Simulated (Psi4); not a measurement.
**BP86/aug-cc-pVDZ (density fitting, sweep point 6) run of C2H6AlCl (dimethylaluminum chloride)**

Aim: the vertical ionisation energy of C2H6AlCl (dimethylaluminum chloride) at BP86/aug-cc-pVDZ (density fitting, sweep point 6), from 2 runs. 

Program for the calculation: Psi4 1.11.

4 further runs of the same task are left out: 4 set aside as unsound or not needed. Runs told in other sessions of the task aren't counted.

## (1) The system as given

The species is C2H6AlCl (10 atoms), meant as a singlet with charge 0. As SMILES, `[CH3][Al]([CH3])[Cl]`. The coordinates come from a PBE0-D4/def2-TZVP relaxation.

Bond lengths: C1–Al2 1.942 Å, Al2–C3 1.942 Å, Al2–Cl4 2.114 Å, C1–H5 1.092 Å, C1–H6 1.095 Å, C1–H7 1.095 Å, C3–H8 1.095 Å, C3–H9 1.093 Å, C3–H10 1.094 Å. Some angles: C1–Al2–C3 125.8°, C1–Al2–Cl4 117.8°, C3–Al2–Cl4 116.4°, Al2–C1–H5 112.5°, Al2–C1–H6 110.7°, Al2–C1–H7 110.7°, Al2–C3–H8 110.7°, Al2–C3–H9 112.6°, Al2–C3–H10 110.7°, H5–C1–H6 108.1°.

## (2) A single-point energy at BP86/aug-cc-pVDZ (density fitting, sweep point 6)

Input file input.dat:

```
memory 1600 mb

molecule molecule1 {
  C     -0.517700     1.358200    -0.989200
  Al    -0.252300    -0.446600    -0.322400
  C      0.742200    -0.932200     1.273500
  Cl    -1.112300    -2.038200    -1.415400
  H     -1.121400     1.383800    -1.898300
  H     -1.010200     1.981400    -0.235400
  H      0.443800     1.835600    -1.206000
  H      0.102400    -1.471200     1.979300
  H      1.158700    -0.063300     1.788800
  H      1.566900    -1.607500     1.025200
  symmetry c1
}

set {
  puream true
  scf_type df
  dft_radial_points 99
  dft_spherical_points 590
}

energy('bp86/aug-cc-pVDZ')
```

On the command line:

```console
$ psi4 input.dat output.dat -n 1
```

output.dat:

```text
[...]
  Running in c1 symmetry.
[...]
  Nuclear repulsion =  189.762243294910661
[...]
  Multiplicity = 1
[...]
  Nalpha       = 24
  Nbeta        = 24
[...]
    Number of basis functions: 154
[...]
   @DF-RKS iter   1:  -781.70752851265377    1.14926e-01   8.45799e-03 DIIS/ADIIS
[...]
   @DF-RKS iter  10:  -782.60667456248484   -4.08795e-09   2.88032e-07 DIIS
[...]
    Orbital Energies [Eh]
    ---------------------
    Doubly Occupied:
       1A   -100.716758     2A    -55.460258     3A     -9.894796
       4A     -9.894331     5A     -9.166179     6A     -6.985767
       7A     -6.982339     8A     -6.981005     9A     -3.956809
      10A     -2.565099    11A     -2.559573    12A     -2.555112
      13A     -0.730498    14A     -0.628893    15A     -0.620850
      16A     -0.375127    17A     -0.364520    18A     -0.363813
      19A     -0.358118    20A     -0.357063    21A     -0.294188
      22A     -0.288178    23A     -0.287703    24A     -0.248305
[...]
  @DF-RKS Final Energy:  -782.60667456248484
   => Energetics <=
    Nuclear Repulsion Energy =            189.7622432949106610
    One-Electron Energy =               -1456.7076347566112418
    Two-Electron Energy =                 544.4294672780484916
    DFT Exchange-Correlation Energy =     -60.0907503788326736
    Empirical Dispersion Energy =           0.0000000000000000
    VV10 Nonlocal Energy =                  0.0000000000000000
    Total Energy =                       -782.6066745624848409
[...]
 Multipole Moments:
 ------------------------------------------------------------------------------------
     Multipole            Electronic (a.u.)      Nuclear  (a.u.)        Total (a.u.)
 ------------------------------------------------------------------------------------
 L = 1.  Multiply by 2.5417464519 to convert [e a0] to [Debye]
 Dipole X            :         -3.7036018            4.0419775            0.3383758
 Dipole Y            :         -6.7150707            7.3400190            0.6249484
 Dipole Z            :         -4.7191924            5.1492524            0.4300600
 Magnitude           :                                                    0.8306685
[...]
```

Wall time 25 s (1 thread of AMD EPYC 9B45 (Zen 5), shared host); peak memory 1.1 GiB.

## (3) The doublet cation, same level

Input file c2h6alcl.in:

```
memory 1.6 GB

molecule mol {
  1 2
  C     -0.517700     1.358200    -0.989200
  Al    -0.252300    -0.446600    -0.322400
  C      0.742200    -0.932200     1.273500
  Cl    -1.112300    -2.038200    -1.415400
  H     -1.121400     1.383800    -1.898300
  H     -1.010200     1.981400    -0.235400
  H      0.443800     1.835600    -1.206000
  H      0.102400    -1.471200     1.979300
  H      1.158700    -0.063300     1.788800
  H      1.566900    -1.607500     1.025200
  symmetry c1
}

set basis aug-cc-pVDZ
set reference uks
set puream true
set scf_type df
set dft_radial_points 99
set dft_spherical_points 590
set maxiter 100

e_tot = energy("bp86")
```

On the command line:

```console
$ psi4 c2h6alcl.in c2h6alcl.out -n 1
```

c2h6alcl.out:

```text
[...]
  Running in c1 symmetry.
[...]
  Nuclear repulsion =  189.762243294910661
[...]
  Multiplicity = 2
[...]
  Nalpha       = 24
  Nbeta        = 23
[...]
    Number of basis functions: 154
[...]
   @DF-UKS iter   1:  -781.27157584934366    5.50879e-01   8.40543e-03 DIIS/ADIIS
[...]
   @DF-UKS iter  12:  -782.25335578556746   -8.75917e-08   2.94026e-07 DIIS
[...]
   @S^2 Observed:                7.531121599E-01
[...]
    Orbital Energies [Eh]
    ---------------------
    Alpha Occupied:
       1A   -100.946896     2A    -55.707519     3A    -10.127035
       4A    -10.126854     5A     -9.394416     6A     -7.214144
       7A     -7.212770     8A     -7.208404     9A     -4.200600
      10A     -2.807486    11A     -2.802408    12A     -2.802146
      13A     -0.952126    14A     -0.851574    15A     -0.842138
      16A     -0.595460    17A     -0.577731    18A     -0.573883
      19A     -0.569257    20A     -0.567156    21A     -0.520666
      22A     -0.516027    23A     -0.495473    24A     -0.486604
    Alpha Virtual:
      25A     -0.258544    26A     -0.222955    27A     -0.161899
[...]
  @DF-UKS Final Energy:  -782.25335578556746
   => Energetics <=
    Nuclear Repulsion Energy =            189.7622432949106610
    One-Electron Energy =               -1445.9050513771480837
    Two-Electron Energy =                 533.6568047788736067
    DFT Exchange-Correlation Energy =     -59.7673524822036271
    Empirical Dispersion Energy =           0.0000000000000000
    VV10 Nonlocal Energy =                  0.0000000000000000
    Total Energy =                       -782.2533557855674644
  UHF NO Occupations:
  HONO-2 :   22  A 1.9997281
  HONO-1 :   23  A 1.9990100
[...]
 Multipole Moments:
 ------------------------------------------------------------------------------------
     Multipole            Electronic (a.u.)      Nuclear  (a.u.)        Total (a.u.)
 ------------------------------------------------------------------------------------
 L = 1.  Multiply by 2.5417464519 to convert [e a0] to [Debye]
 Dipole X            :         -3.3272171            4.0419775            0.7147605
 Dipole Y            :         -6.0356534            7.3400190            1.3043656
 Dipole Z            :         -4.2391268            5.1492524            0.9101256
 Magnitude           :                                                    1.7437261
[...]
```

It took 47 s on 1 thread of AMD EPYC 9B45 (Zen 5), shared host; peak memory 1.1 GiB.

## (4) Summary of results

At BP86/aug-cc-pVDZ (density fitting, sweep point 6):

| quantity | value |
| --- | --- |
| singlet C2H6AlCl: total energy | -782.60667 Eh |
| singlet C2H6AlCl: dipole moment | 2.11 D |
| singlet C2H6AlCl: HOMO energy | -6.76 eV |
| singlet C2H6AlCl: LUMO energy | -1.56 eV |
| singlet C2H6AlCl: HOMO–LUMO gap | 5.20 eV |
| doublet cation: total energy | -782.25336 Eh |
| doublet cation: HOMO energy (highest over α and β) | -13.24 eV |
| doublet cation: LUMO energy (lowest over α and β) | -12.49 eV |
| doublet cation: ⟨S²⟩ | 0.753 |
| vertical ionisation energy (to the doublet cation) | 9.614 eV |

The vertical ionisation energy comes to 9.61 eV (928 kJ/mol). The negative HOMO energy of the first species, 6.76 eV, lies 2.86 eV below that difference.
